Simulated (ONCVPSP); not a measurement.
# Pseudopotential generation for manganese: ONCV, PBEsol

Task: generate the file, and judge it by its errors in other configurations, its logarithmic derivatives, its ghosts and its cutoff.

The numbers are computed with ONCVPSP 4.0.1.1 (patched build) (PBEsol, scalar-relativistic, spin-unpolarised reference atom).

## Step 1: Settings

The settings as typed:

| Property | Result |
| --- | --- |
| element | manganese (Mn, Z = 25) |
| type | optimised norm-conserving Vanderbilt (ONCV) |
| frozen core | [Ar] |
| valence charge | 7 |
| reference configuration | 3d5 4s1 (charge +1) |
| partial waves | 4s: rc 1.90 bohr, ncon 3, nbas 7, qcut 3.1 1/bohr, 2 projectors, debl 3.5 Ha; p scattering state at 0.02 Ha: rc 2.05 bohr, ncon 4, nbas 7, qcut 3.9 1/bohr, 2 projectors, debl 1.3 Ha; 3d: rc 1.55 bohr, ncon 4, nbas 9, qcut 8.9 1/bohr, 2 projectors, debl 2.2 Ha; f scattering state at 0.13 Ha: rc 1.50 bohr, ncon 3, nbas 8, qcut 8.5 1/bohr, 2 projectors, debl 3.2 Ha |
| local potential | polynomial inside 1.20 bohr (lpopt 5, dvloc0 0 Ha) |
| core correction | Teter function, fcfact 2.5, rcfact 1.65 |

The nodes and maxima of the atom's own shells, from an earlier all-electron run, set the scale for the radii.

All-electron outer shells of the reference configuration (PBEsol, scalar-relativistic, ld1.x):

```csv
shell,level (eV),outermost node (bohr),outermost maximum (bohr)
3p,-62.72,0.31,0.75
3d,-14.93,–,0.76
4s,-11.88,1.05,2.38
4p,-7.16,1.15,2.95
```

## Step 2: Generation

Mn.dat

```
# ATOM AND REFERENCE CONFIGURATION
# atsym  z   nc   nv     iexc    psfile
  Mn 25.00    5    2  -116133      upf
#
#   n    l    f
    1    0    2.00
    2    0    2.00
    2    1    6.00
    3    0    2.00
    3    1    6.00
    3    2    5.00
    4    0    1.00
#
# PSEUDOPOTENTIAL AND OPTIMIZATION
# lmax
    3
#
#   l,   rc,      ep,       ncon, nbas, qcut
    0    1.90    0.00    3    7    3.10
    1    2.05    0.02    4    7    3.90
    2    1.55    0.00    4    9    8.90
    3    1.50    0.13    3    8    8.50
#
# LOCAL POTENTIAL
# lloc, lpopt,  rc(5),   dvloc0
    4    5    1.20    0.00
#
# VANDERBILT-KLEINMAN-BYLANDER PROJECTORs
# l, nproj, debl
    0    2    3.50
    1    2    1.30
    2    2    2.20
    3    2    3.20
#
# MODEL CORE CHARGE
# icmod, fcfact, rcfact
    3    2.50    1.65
#
# LOG DERIVATIVE ANALYSIS
# epsh1, epsh2, depsh
   -2.00    5.00    0.02
#
# OUTPUT GRID
# rlmax, drl
    6.00    0.01
#
# TEST CONFIGURATIONS
# ncnf
    4
# nvcnf
#   n    l    f
    2
    3    2    5.00
    4    0    2.00
#
    2
    3    2    5.00
    4    0    0.00
#
    2
    3    2    4.00
    4    0    0.00
#
    3
    3    2    5.00
    4    0    1.00
    4    1    1.00
#
```

On the command line:

```
oncvpsp.x < Mn.dat > Mn.out
```

What the program wrote to Mn.out (without the consistency checks and plot data):

```text
ONCVPSP  (Optimized Norm-Conservinng Vanderbilt PSeudopotential)
scalar-relativistic version 4.0.1.1, modified

#   n    l    f        energy (Ha)
    1    0    2.00    -2.3633229E+02
    2    0    2.00    -2.7606757E+01
    2    1    6.00    -2.3441860E+01
    3    0    2.00    -3.4498244E+00
    3    1    6.00    -2.3051207E+00
    3    2    5.00    -5.4883277E-01
    4    0    1.00    -4.3651714E-01

Reference configufation results
  iterations    26
  all-electron total energy (Ha)   -1.15685488D+03

Begin loop to  construct optimized pseudo wave functions
and semi-local pseudopoentials for all angular momenta

   Wellstate for l =  0  n =  6
     eigenvalue =   3.0635
     asymptotic potential =   3.5635
     half-point radius =  3.2501

Calculating optimized projector #   1

 for l=   0

    Fraction of norm inside rc  0.172833
    Optimizing pswf for qcut=   3.11 a_B^-1,  ecut=   4.83 Ha
    Residual kinetic energy error=  2.89D-04 Ha

    Energy error per electron        Cutoff
         Ha          eV             Ha
         0.01000     0.27211        2.58
         0.00100     0.02721        4.05
         0.00010     0.00272        9.12
         0.00001     0.00027       44.10

Calculating optimized projector #   2

 for l=   0

    Fraction of norm inside rc  0.105564
    Optimizing pswf for qcut=   3.11 a_B^-1,  ecut=   4.83 Ha
    Residual kinetic energy error=  1.27D-01 Ha

    Energy error per electron        Cutoff
         Ha          eV             Ha
         0.01000     0.27211       10.85
         0.00100     0.02721       24.50
         0.00010     0.00272       66.45

WARNING wellstate: moderately localized bound state found for n= 4 l=  1
WARNING scattering state with energy  0.05000000
WARNING will be used for the first projector

   Wellstate for l =  1  n =  5
     eigenvalue =   0.0500
     asymptotic potential =   0.5500
     half-point radius =  9.4443

   Wellstate for l =  1  n =  5
     eigenvalue =   1.3500
     asymptotic potential =   1.8500
     half-point radius =  3.2706

Calculating optimized projector #   1

 for l=   1

    Fraction of norm inside rc  0.071056
    Optimizing pswf for qcut=   3.90 a_B^-1,  ecut=   7.59 Ha
    Residual kinetic energy error=  3.97D-04 Ha

    Energy error per electron        Cutoff
         Ha          eV             Ha
         0.01000     0.27211        1.04
         0.00100     0.02721        3.56
         0.00010     0.00272       28.41
         0.00001     0.00027       36.02

Calculating optimized projector #   2

 for l=   1

    Fraction of norm inside rc  0.232495
    Optimizing pswf for qcut=   3.90 a_B^-1,  ecut=   7.59 Ha
    Residual kinetic energy error=  4.30D-02 Ha

    Energy error per electron        Cutoff
         Ha          eV             Ha
         0.01000     0.27211       11.83
         0.00100     0.02721       41.02
         0.00010     0.00272       49.50
         0.00001     0.00027       66.12

   Wellstate for l =  2  n =  5
     eigenvalue =   1.6512
     asymptotic potential =   2.1512
     half-point radius =  3.5153

Calculating optimized projector #   1

 for l=   2

    Fraction of norm inside rc  0.769087
    Optimizing pswf for qcut=   8.89 a_B^-1,  ecut=  39.51 Ha
    Residual kinetic energy error=  9.25D-05 Ha

    Energy error per electron        Cutoff
         Ha          eV             Ha
         0.01000     0.27211       29.39
         0.00100     0.02721       34.59
         0.00010     0.00272       39.75
         0.00001     0.00027      122.40

Calculating optimized projector #   2

 for l=   2

    Fraction of norm inside rc  0.091223
    Optimizing pswf for qcut=   8.89 a_B^-1,  ecut=  39.51 Ha
    Residual kinetic energy error=  3.04D-04 Ha

    Energy error per electron        Cutoff
         Ha          eV             Ha
         0.01000     0.27211       30.00
         0.00100     0.02721       36.39
         0.00010     0.00272       54.60
         0.00001     0.00027      151.17

   Wellstate for l =  3  n =  4
     eigenvalue =   0.1300
     asymptotic potential =   0.6300
     half-point radius =  9.2513

   Wellstate for l =  3  n =  5
     eigenvalue =   3.3300
     asymptotic potential =   3.8300
     half-point radius =  2.6822

Calculating optimized projector #   1

 for l=   3

    Fraction of norm inside rc  0.000862
    Optimizing pswf for qcut=   8.49 a_B^-1,  ecut=  36.05 Ha
    Residual kinetic energy error=  1.21D-08 Ha

    Energy error per electron        Cutoff
         Ha          eV             Ha
         0.01000     0.27211        1.20
         0.00100     0.02721        3.15
         0.00010     0.00272        9.40
         0.00001     0.00027       17.98

Calculating optimized projector #   2

 for l=   3

    Fraction of norm inside rc  0.216257
    Optimizing pswf for qcut=   8.49 a_B^-1,  ecut=  36.05 Ha
    Residual kinetic energy error=  9.16D-05 Ha

    Energy error per electron        Cutoff
         Ha          eV             Ha
         0.01000     0.27211       22.29
         0.00100     0.02721       29.63
         0.00010     0.00272       35.81
         0.00001     0.00027       82.01

Construct Vanderbilt / Kleinmman-Bylander projectors

B matrix Hermiticity error, ll=   0
   1   2   -1.5054E-04

  Orthonormal projector coefficients  8.1954E+00  1.0806E+00

B matrix Hermiticity error, ll=   1
   1   2   -4.0374E-05

  Orthonormal projector coefficients -7.6699E+00  2.3034E+00

B matrix Hermiticity error, ll=   2
   1   2   -1.6252E-04

  Orthonormal projector coefficients -6.2332E+00 -2.1334E+00

B matrix Hermiticity error, ll=   3
   1   2    8.4079E-06

  Orthonormal projector coefficients -2.3139E+00 -3.9580E-01

Model core correction analysis
  based on d2Exc/dn_idn_j

d2excae - all-electron derivatives

   -2.603706D-02   -1.033877D-02
   -1.033127D-02   -4.670770D-02

d2excps - pseudofunction derivatives with no core correction

   -5.292471D-02   -1.194294D-02
   -1.193232D-02   -4.873674D-02

rms 2nd derivative error    1.352959E-02

rmatch, rhocmatch    1.4173    1.1816

Teter function model core charge with specified parameters

d2excps - pseudofunction derivatives with core correction

   -4.267446D-02   -9.228408D-03
   -9.224409D-03   -4.186104D-02

rms 2nd derivative error    8.699873E-03

Pseudoatom total energy  -14.158135

Diagnostic tests using Vanderbilt-Kleinman-Bylander pseudopotentials
  1 or more projectors used as specified by nproj input data

   l    rcore       rmatch      e in        delta e   norm test  slope test

   0   1.9000326   1.9577217  -0.4365171  -0.0000303   0.9999358   1.0002407
   0   1.9000326   1.9577217   3.0634829  -0.0000978   1.0003935   1.0003935

   1   2.0536896   2.1160441   0.0500000   0.0000050   1.0001595   1.0001595
run_diag: lschvkbbe ERROR   2   2   1  60  1.35000001E+00  1.16500001E+00
   1   2.0536896   2.1160441   1.3500000  -0.1850000   0.1356711   0.1869728

   2   1.5503498   1.5974218  -0.5488328  -0.0000030   1.0000808   1.0000880
   2   1.5503498   1.5974218   1.6511672   0.0000381   1.0001639   1.0001639

   3   1.5046650   1.5503498   0.1300000  -0.0000273   1.0000364   1.0000364
   3   1.5046650   1.5503498   3.3300000   0.0000942   1.0001827   1.0001827

 Testing for bound ghosts
   n   l    E NL Schr. Eq   E Basis Diag.   E Cutoff

   1   0       -0.436547       -0.423406     51.35

       1                       -1.479060     52.16  WARNING - GHOST(-)
   2   1       -0.262793       -0.237546     52.16

   3   2       -0.548836       -0.546936    184.44

   4   3       -0.034001        0.579776    169.64

 Testing for highly-localized positive-energy ghosts
       l    <radius>/rc     E Basis Diag.   E Cutoff

       0        0.897860        0.310299     51.35  WARNING - GHOST(+)

Test configuration 0

   n   l     f        eae           eps        diff
   1   0  2.0000 -236.33228963
   2   0  2.0000  -27.60675663
   2   1  6.0000  -23.44185977
   3   0  2.0000   -3.44982443
   3   1  6.0000   -2.30512070
   3   2  5.0000   -0.54883277   -0.54883574   -2.97D-06
   4   0  1.0000   -0.43651714   -0.43654742   -3.03D-05

    Total energies and differences
      AE_ref= -1.15685488D+03  AE_tst= -1.15685488D+03  dif=  0.00D+00
      PS_ref= -1.41581351D+01  PS_tst= -1.41581351D+01  dif= -2.66D-14
      PSP excitation error=  2.66D-14

Test configuration 1

   n   l     f        eae           eps        diff
   1   0  2.0000 -236.02738122
   2   0  2.0000  -27.30869210
   2   1  6.0000  -23.14321383
   3   0  2.0000   -3.14736793
   3   1  6.0000   -2.00219575
   3   2  5.0000   -0.24968332   -0.25082946   -1.15D-03
   4   0  2.0000   -0.18833920   -0.18715402    1.19D-03

    Total energies and differences
      AE_ref= -1.15685488D+03  AE_tst= -1.15716478D+03  dif= -3.10D-01
      PS_ref= -1.41581351D+01  PS_tst= -1.44671138D+01  dif= -3.09D-01
      PSP excitation error= -9.23D-04

Test configuration 2

   n   l     f        eae           eps        diff
   1   0  2.0000 -236.68849547
   2   0  2.0000  -27.95261735
   2   1  6.0000  -23.78859054
   3   0  2.0000   -3.80054274
   3   1  6.0000   -2.65597507
   3   2  5.0000   -0.89231028   -0.89545692   -3.15D-03

    Total energies and differences
      AE_ref= -1.15685488D+03  AE_tst= -1.15628482D+03  dif=  5.70D-01
      PS_ref= -1.41581351D+01  PS_tst= -1.35839302D+01  dif=  5.74D-01
      PSP excitation error= -4.15D-03

Test configuration 3

psatom: WARNING lschvkbb convergence error n,l,iter=   1   0  24
ea(ii),et,emin,emax -6.891785E-01 -7.047163E-01 -7.047163E-01 -7.047163E-01
run_config: WARNING for fully non-local PS atom, stg. 1
 WARNING no output for configuration 4

Test configuration 4

   n   l     f        eae           eps        diff
   1   0  2.0000 -236.08715759
   2   0  2.0000  -27.36519344
   2   1  6.0000  -23.19989860
   3   0  2.0000   -3.20693657
   3   1  6.0000   -2.06189312
   3   2  5.0000   -0.30678968   -0.30760804   -8.18D-04
   4   0  1.0000   -0.22434306   -0.22384785    4.95D-04
   4   1  1.0000   -0.07782860   -0.07745827    3.70D-04

    Total energies and differences
      AE_ref= -1.15685488D+03  AE_tst= -1.15702203D+03  dif= -1.67D-01
      PS_ref= -1.41581351D+01  PS_tst= -1.43248122D+01  dif= -1.67D-01
      PSP excitation error= -4.79D-04
```

Wall time 6.6 s (1 thread of Neoverse-N1, shared host).

The projector energies used in the p channel were 0.050, 1.350 Ha; the program set a typed value aside.

Partial waves on a coarse radial grid (AE all-electron, PS pseudo):

| r (bohr) | 3d AE | 3d PS |
| --- | --- | --- |
| 0.103 | 0.0634 | 0.0085 |
| 0.205 | 0.2568 | 0.0620 |
| 0.308 | 0.4801 | 0.1865 |
| 0.410 | 0.6632 | 0.3740 |
| 0.513 | 0.7915 | 0.5948 |
| 0.615 | 0.8647 | 0.7981 |
| 0.718 | 0.8948 | 0.9455 |
| 0.820 | 0.8933 | 1.0127 |
| 0.923 | 0.8708 | 1.0057 |
| 1.025 | 0.8357 | 0.9464 |
| 1.128 | 0.7928 | 0.8618 |
| 1.230 | 0.7467 | 0.7778 |
| 1.332 | 0.6994 | 0.7078 |
| 1.435 | 0.6521 | 0.6528 |
| 1.538 | 0.6060 | 0.6060 |
| 1.640 | 0.5624 | 0.5624 |
| 1.743 | 0.5207 | 0.5207 |
| 1.845 | 0.4819 | 0.4818 |
| 1.948 | 0.4451 | 0.4451 |
| 2.050 | 0.4112 | 0.4111 |
| 2.153 | 0.3792 | 0.3792 |
| 2.255 | 0.3499 | 0.3498 |
| 2.358 | 0.3223 | 0.3223 |
| 2.460 | 0.2970 | 0.2970 |
| 2.562 | 0.2736 | 0.2736 |
| 2.665 | 0.2516 | 0.2516 |

Densities times 4π (e/bohr³); a dash where the program caps the true core:

| r (bohr) | pseudo valence | true core | model core |
| --- | --- | --- | --- |
| 0.103 | 0.03601 | – | 2.936 |
| 0.308 | 1.837 | – | 2.796 |
| 0.513 | 6.731 | 33.32 | 2.535 |
| 0.718 | 8.691 | 20.99 | 2.187 |
| 0.923 | 5.972 | 10.56 | 1.791 |
| 1.128 | 2.973 | 4.466 | 1.391 |
| 1.332 | 1.485 | 1.762 | 1.022 |
| 1.538 | 0.8647 | 0.6687 | 0.705 |
| 1.743 | 0.5439 | 0.2523 | 0.4561 |
| 1.948 | 0.3604 | 0.09517 | 0.2744 |
| 2.153 | 0.2472 | 0.03605 | 0.1521 |
| 2.358 | 0.1732 | 0.01373 | 0.07652 |
| 2.562 | 0.1232 | 0.005287 | 0.03435 |

## Step 3: The configuration tests of the same run

1 test gave no usable energy difference (3d4 4s0).

The tests as a table, with energies relative to 3d5 4s1.

```csv
valence configuration,charge,ΔE all-electron (eV),error AE − PS (meV)
3d5 4s2,0,-8.433,-25
3d5 4s0,+2,15.512,-113
3d5 4s1 4p1,0,-4.549,-13
```

## Step 4: Does it scatter like the atom?

Taken from the files of the generation run. The phase is arctan(r·R′/R) of the radial function R, unwrapped, with energies in Ha. A pole is an energy at which the radial function vanishes at the test radius. The pseudo phase is shifted by a multiple of π to meet the all-electron one at the reference energy. Levels narrower than the energy grid can be missing from the poles. The last column is the largest difference on the grid between −0.5 and +0.5 Ha.

```tsv
channel	radius (bohr)	reference (Ha)	poles AE	poles PS	window around the reference with phases within 0.05 rad (Ha)	largest difference near zero (rad)
s	1.92	-0.44	2.65	0.26, 2.65	below 0.1	3.042
p	2.08	0.05	2.49	-1.45, 2.50	-1.1 to 4.5	0.004
d	1.57	-0.55	0.07	0.07	the whole range	0.000
f	1.52	0.13	none	none	the whole range	0.000
```

Phases (rad) along the scan:

| E (Ha) | s AE | s PS | f AE | f PS |
| --- | --- | --- | --- | --- |
| -1.98 | 1.154 | 1.123 | 1.235 | 1.235 |
| -1.62 | 1.056 | 1.030 | 1.211 | 1.211 |
| -1.26 | 0.899 | 0.879 | 1.182 | 1.182 |
| -0.90 | 0.617 | 0.605 | 1.146 | 1.146 |
| -0.54 | 0.097 | 0.095 | 1.101 | 1.101 |
| -0.18 | -0.546 | -0.554 | 1.043 | 1.043 |
| 0.18 | -0.966 | -1.051 | 0.964 | 0.964 |
| 0.54 | -1.189 | -4.301 | 0.855 | 0.855 |
| 0.90 | -1.317 | -4.449 | 0.694 | 0.694 |
| 1.26 | -1.400 | -4.538 | 0.453 | 0.453 |
| 1.62 | -1.459 | -4.599 | 0.105 | 0.105 |
| 1.98 | -1.505 | -4.646 | -0.310 | -0.310 |
| 2.34 | -1.542 | -4.684 | -0.677 | -0.677 |
| 2.70 | -1.575 | -4.717 | -0.938 | -0.938 |
| 3.06 | -1.607 | -4.748 | -1.113 | -1.113 |
| 3.42 | -1.638 | -4.779 | -1.233 | -1.233 |
| 3.78 | -1.671 | -4.814 | -1.319 | -1.319 |
| 4.14 | -1.710 | -4.855 | -1.384 | -1.384 |
| 4.50 | -1.759 | -4.912 | -1.436 | -1.436 |
| 4.86 | -1.827 | -5.004 | -1.479 | -1.479 |

## Step 5: Convergence and ghost test

Read off the output, the cutoffs (Ha) at which the residual kinetic energy of the hardest occupied pseudo-wave falls to 1 and 0.1 mHa per electron: 35 Ha and 40 Ha.

The program's own ghost test: GHOST(-) flagged for p at -40.2 eV; GHOST(+) flagged for s at 8.4 eV.

Cutoff (Ha) at which the first wave of each channel reaches a given error (Ha per electron):

| error | s | p | d | f |
| --- | --- | --- | --- | --- |
| 1.0e-02 | 2.6 | 1.0 | 29.4 | 1.2 |
| 3.2e-03 | 3.4 | 1.7 | 32.4 | 1.9 |
| 1.0e-03 | 4.0 | 3.6 | 34.6 | 3.2 |
| 3.2e-04 | 5.1 | 9.4 | 36.9 | 5.8 |
| 1.0e-04 | 9.1 | 28.4 | 39.8 | 9.4 |
| 3.2e-05 | 32.1 | 32.9 | 71.2 | 13.7 |
| 1.0e-05 | 44.1 | 36.0 | 122.4 | 18.0 |

## Step 6: Results

| quantity | value |
| --- | --- |
| cutoffs for 1 and 0.1 mHa per electron, occupied waves | 35 Ha and 40 Ha |
| bound ghosts | p at -40.25 eV |
| GHOST(+) flags | s at 8 eV |
| largest test error (AE − PS) | -113 meV, for 3d5 4s0 (1 test unsolved) |
| largest phase difference near zero energy, channels read | 3.042 rad |
| rms error of d²Exc/dn², without and with the model core | 13.53 and 8.70 mHa |
| projector energies reset by the program | p: 0.050, 1.350 Ha |

**Reading.** It has a bound ghost (p), a state that the atom doesn't have, and that rules the file out. By total energies transferability is poor: the largest error is 113 meV on 15.5 eV, for 3d5 4s0. Of the tests 1 gave no usable energy difference, which is a warning in itself. The potential is of middling hardness: the looser tolerance needs 35 Ha. At the looser tolerance the 3d wave is the slowest; 4s needs 4 Ha. Near zero energy the largest phase difference among the channels read is 3.04 rad, in the s channel. A step near π is an extra or missing state, not a misfit of shape. The pseudo curves have poles with no partner nearby in the atom's: s at 0.26 Ha, p at -1.45 Ha. At positive energy that is a spurious or a displaced resonance. The program also flags highly localised states, GHOST(+) (s).
